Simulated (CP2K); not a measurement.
# C2H3AlFN (SMILES [CH3][Al]([F])[C]#N) at MNDO

What is the vertical singlet–triplet gap of C2H3AlFN at MNDO? 

Program for the calculation: CP2K 2026.2.

4 further runs of the same task are left out: 4 set aside as unsound or not needed.

## (1) The structure to begin with

C2H3AlFN: 8 atoms, total charge 0, spin state singlet. As SMILES, `[CH3][Al]([F])[C]#N`. Geometry: relaxed at PBE0-D4/def2-TZVP.

Bond lengths: C1–Al2 1.922 Å, Al2–F3 1.642 Å, Al2–C4 1.932 Å, C4–N5 1.154 Å, C1–H6 1.094 Å, C1–H7 1.094 Å, C1–H8 1.092 Å. Angles: C1–Al2–F3 122.9°, C1–Al2–C4 123.0°, F3–Al2–C4 114.1°, Al2–C4–N5 177.1°, Al2–C1–H6 110.8°, Al2–C1–H7 110.8°, Al2–C1–H8 111.7°, H6–C1–H7 106.8°, H6–C1–H8 108.2°, H7–C1–H8 108.2°.

## (2) Energy and gradient at MNDO

File molecule.inp:

```
&GLOBAL
  PROJECT_NAME molecule
  RUN_TYPE ENERGY_FORCE
  PRINT_LEVEL MEDIUM
&END GLOBAL

&FORCE_EVAL
  METHOD QUICKSTEP
  &DFT
    CHARGE 0
    MULTIPLICITY 1
    &QS
      METHOD MNDO
      EPS_DEFAULT 1.0E-10
      &SE
        &COULOMB
          CUTOFF [angstrom] 50
          RC_RANGE [angstrom] 0
        &END COULOMB
        &EXCHANGE
          CUTOFF [angstrom] 50
          RC_RANGE [angstrom] 0
        &END EXCHANGE
      &END SE
    &END QS
    &POISSON
      PERIODIC NONE
      POISSON_SOLVER ANALYTIC
    &END POISSON
    &SCF
      SCF_GUESS ATOMIC
      EPS_SCF 1.0E-06
      MAX_SCF 150
      ADDED_MOS 4
      &DIAGONALIZATION
        ALGORITHM STANDARD
      &END DIAGONALIZATION
      &MIXING
        METHOD DIRECT_P_MIXING
        ALPHA 0.4
      &END MIXING
    &END SCF
    &PRINT
      &MOMENTS
        PERIODIC F
        REFERENCE COM
        MAX_MOMENT 1
      &END MOMENTS
      &MO ON
        ENERGIES T
        OCCUPATION_NUMBERS T
        NDIGITS 6
        &EACH
          QS_SCF 0
        &END EACH
        ADD_LAST NUMERIC
      &END MO
      &HIRSHFELD OFF
      &END HIRSHFELD
    &END PRINT
  &END DFT
  &SUBSYS
    &CELL
      ABC [angstrom] 14 14.4 13.6
      PERIODIC NONE
    &END CELL
    &COORD
      UNIT bohr
      C     -1.5045999    -1.4743643     1.2959742
      Al     1.3864921     0.0419519    -0.2968760
      F      4.2507499    -1.1253319    -0.0570697
      C      1.1790001     3.0726947    -2.3211506
      N      0.9448631     4.8847531    -3.5099773
      H     -1.7801220    -3.4113336     0.6285229
      H     -1.2457075    -1.5788662     3.3440594
      H     -3.2306758    -0.4091257     0.9165172
    &END COORD
    &TOPOLOGY
      &CENTER_COORDINATES
      &END CENTER_COORDINATES
    &END TOPOLOGY
  &END SUBSYS
  &PRINT
    &FORCES ON
    &END FORCES
  &END PRINT
&END FORCE_EVAL
```

The run is started by

```console
OMP_NUM_THREADS=1 cp2k.psmp -i molecule.inp > molecule.out 2>&1
```

Output:

```text
CP2K| version string:                                       CP2K version 2026.2
[...]
 GLOBAL| Method name                                                        CP2K
[...]
 GLOBAL| Run type                                                   ENERGY_FORCE
[...]
                             - Atoms:                                          8
[...]
                             - Spherical basis functions:                     23
[...]
 Number of electrons:                                                         26
[...]
     1 P_Mix/Diag. 0.40E+00    0.0     0.90328955       -31.6296193272 -3.16E+01
[...]
    15 DIIS/Diag.  0.17E-06    0.0     0.00000041       -38.0411007042 -2.92E-11
  *** SCF run converged in    15 steps ***
  Core-core repulsion energy [eV]:                           1411.64610198534524
  Core Hamiltonian energy [eV]:                             -1700.48778825252953
  Two-electron integral energy [eV]:                        -1492.61861464384083
  Electronic energy [eV]:                                   -2446.79709557445040
  Total energy [eV]:                                        -1035.15099358910470
  Atomic reference energy [eV]:                              1031.21944914077267
  Heat of formation [kcal/mol]:                               -90.66357598725865
[...]
 SE_DIPOLE| Moment [Debye]          1.26227291       2.25274810      -1.77927302
 SE_DIPOLE| Derivative [a.u.]       0.00000000       0.00000000       0.00000000
 ENERGY| Total FORCE_EVAL ( QS ) energy [hartree]            -38.041100704244798
 FORCES| Atomic forces [hartree/bohr]
 FORCES|   Atom     x               y               z               |f|
 FORCES|      1  3.18470535E-02  1.51195231E-02 -1.65328175E-02   3.89380129E-02
 FORCES|      2  8.09439314E-03  2.39257931E-02 -1.78779199E-02   3.09448347E-02
 FORCES|      3 -3.68523828E-02  1.39322389E-02 -2.34438007E-03   3.94677275E-02
 FORCES|      4  3.58554490E-03 -7.88604549E-02  5.30259039E-02   9.50977075E-02
 FORCES|      5 -1.84675902E-03  2.69375311E-02 -1.79917593E-02   3.24460244E-02
 FORCES|      6 -3.04775278E-04 -8.23570639E-03 -5.26405154E-03   9.77905856E-03
 FORCES|      7  2.55650722E-03  1.59673131E-03  9.34884599E-03   9.82273900E-03
 FORCES|      8 -7.07958171E-03  5.58434384E-03 -2.36382169E-03   9.32164290E-03
 FORCES| Sum     8.60422844E-16 -2.15105711E-16 -6.24500451E-17
 FORCES| Total atomic force                                       8.89099514E-16
[...]
```

Wall time 0.28 s (1 thread of Arm Neoverse V1, shared host).

## (3) The triplet, same level

File calc.inp:

```
&GLOBAL
 PROJECT_NAME calc
 RUN_TYPE ENERGY_FORCE
 PRINT_LEVEL MEDIUM
&END GLOBAL
&FORCE_EVAL
 METHOD Quickstep
 &DFT
  CHARGE 0
  MULTIPLICITY 3
  LSD T
  ! Quickstep
  &QS
   METHOD MNDO
   EPS_DEFAULT 1.0E-10
   &SE
    &COULOMB
     CUTOFF [angstrom] 50
     RC_RANGE [angstrom] 0
    &END COULOMB
    &EXCHANGE
     CUTOFF [angstrom] 50
     RC_RANGE [angstrom] 0
    &END EXCHANGE
   &END SE
  &END QS
  ! no periodic images
  &POISSON
   PERIODIC NONE
   POISSON_SOLVER ANALYTIC
  &END POISSON
  ! SCF settings
  &SCF
   SCF_GUESS ATOMIC
   EPS_SCF 1.0E-06
   MAX_SCF 150
   ADDED_MOS 2
   &DIAGONALIZATION
    ALGORITHM STANDARD
   &END DIAGONALIZATION
   &MIXING
    METHOD DIRECT_P_MIXING
    ALPHA 0.4
   &END MIXING
  &END SCF
  &PRINT
   &MOMENTS
    PERIODIC F
    REFERENCE COM
    MAX_MOMENT 1
   &END MOMENTS
   &MO ON
    ENERGIES T
    OCCUPATION_NUMBERS T
    NDIGITS 6
    &EACH
     QS_SCF 0
    &END EACH
    ADD_LAST NUMERIC
   &END MO
   &HIRSHFELD OFF
   &END HIRSHFELD
  &END PRINT
 &END DFT
 ! atoms, cell and kinds
 &SUBSYS
  &CELL
   ABC [angstrom] 14 14.4 13.6
   PERIODIC NONE
  &END CELL
  &COORD
   UNIT bohr
   C     -1.5045999    -1.4743643     1.2959742
   Al     1.3864921     0.0419519    -0.2968760
   F      4.2507499    -1.1253319    -0.0570697
   C      1.1790001     3.0726947    -2.3211506
   N      0.9448631     4.8847531    -3.5099773
   H     -1.7801220    -3.4113336     0.6285229
   H     -1.2457075    -1.5788662     3.3440594
   H     -3.2306758    -0.4091257     0.9165172
  &END COORD
  &TOPOLOGY
   &CENTER_COORDINATES
   &END CENTER_COORDINATES
  &END TOPOLOGY
 &END SUBSYS
 ! extra output
 &PRINT
  &FORCES ON
  &END FORCES
 &END PRINT
&END FORCE_EVAL
```

The run is started by

```console
OMP_NUM_THREADS=1 cp2k.psmp calc.inp > calc.out
```

Output:

```text
CP2K| version string:                                       CP2K version 2026.2
[...]
 GLOBAL| Method name                                                        CP2K
[...]
 GLOBAL| Run type                                                   ENERGY_FORCE
[...]
                             - Atoms:                                          8
[...]
                             - Spherical basis functions:                     23
[...]
 Number of electrons:                                                         14
[...]
     1 P_Mix/Diag. 0.40E+00    0.0     0.45280496       -31.6296193272 -3.16E+01
[...]
    34 DIIS/Diag.  0.15E-06    0.0     0.00000045       -37.8420889515 -7.25E-13
  *** SCF run converged in    34 steps ***
  Core-core repulsion energy [eV]:                           1411.64610198534524
  Core Hamiltonian energy [eV]:                             -1679.31754311317513
  Two-electron integral energy [eV]:                        -1524.12833452898985
  Electronic energy [eV]:                                   -2441.38171037767006
  Total energy [eV]:                                        -1029.73560839232482
  Atomic reference energy [eV]:                              1031.21944914077267
  Heat of formation [kcal/mol]:                                34.21818326560228
[...]
 SE_DIPOLE| Moment [Debye]          4.74643484       4.21002232      -3.78884331
 SE_DIPOLE| Derivative [a.u.]       0.00000000       0.00000000       0.00000000
 ENERGY| Total FORCE_EVAL ( QS ) energy [hartree]            -37.842088951468085
 FORCES| Atomic forces [hartree/bohr]
 FORCES|   Atom     x               y               z               |f|
 FORCES|      1 -4.47885573E-02 -2.36534771E-02  2.47179121E-02   5.63602433E-02
 FORCES|      2  5.34740588E-02  5.96812249E-02 -5.10397979E-02   9.50072868E-02
 FORCES|      3 -3.58034252E-02  2.82268344E-03  5.02645913E-03   3.62645569E-02
 FORCES|      4 -1.06396314E-02 -8.55163450E-02  6.03268409E-02   1.05193036E-01
 FORCES|      5  6.25136052E-04  2.61504912E-02 -1.79367649E-02   3.17169753E-02
 FORCES|      6  1.50083851E-02 -9.23237264E-03 -1.80776955E-02   2.52446311E-02
 FORCES|      7  2.06438958E-02  1.00668760E-02  1.05468879E-02   2.52734895E-02
 FORCES|      8  1.48013814E-03  1.96809192E-02 -1.35638418E-02   2.39480102E-02
 FORCES| Sum     2.63677968E-16  1.80411242E-16 -4.16333634E-16
 FORCES| Total atomic force                                       5.24793276E-16
[...]
```

It took 0.33 s on 1 thread of Arm Neoverse V1, shared host.

## (4) Outcome

Level: MNDO.

```
                                          quantity           value
                             singlet: total energy    -38.04110 Eh
                            singlet: dipole moment          3.14 D
                              singlet: HOMO energy       -11.71 eV
                              singlet: LUMO energy        -0.33 eV
                            singlet: HOMO–LUMO gap        11.39 eV
singlet: heat of formation at this unrelaxed shape  -90.7 kcal/mol
                 singlet: largest force on an atom      4.890 eV/Å
                             triplet: total energy    -37.84209 Eh
                            triplet: dipole moment          7.39 D
       triplet: HOMO energy (highest over α and β)        -6.18 eV
        triplet: LUMO energy (lowest over α and β)        -5.56 eV
triplet: heat of formation at this unrelaxed shape   34.2 kcal/mol
                 triplet: largest force on an atom      5.409 eV/Å
  vertical energy of the triplet above the singlet        5.415 eV
```

In words: At this shape the triplet lies 5.42 eV (523 kJ/mol) above the singlet. The largest force (singlet) is 4.89 eV/Å: the shape isn't a stationary point for this species at this level.
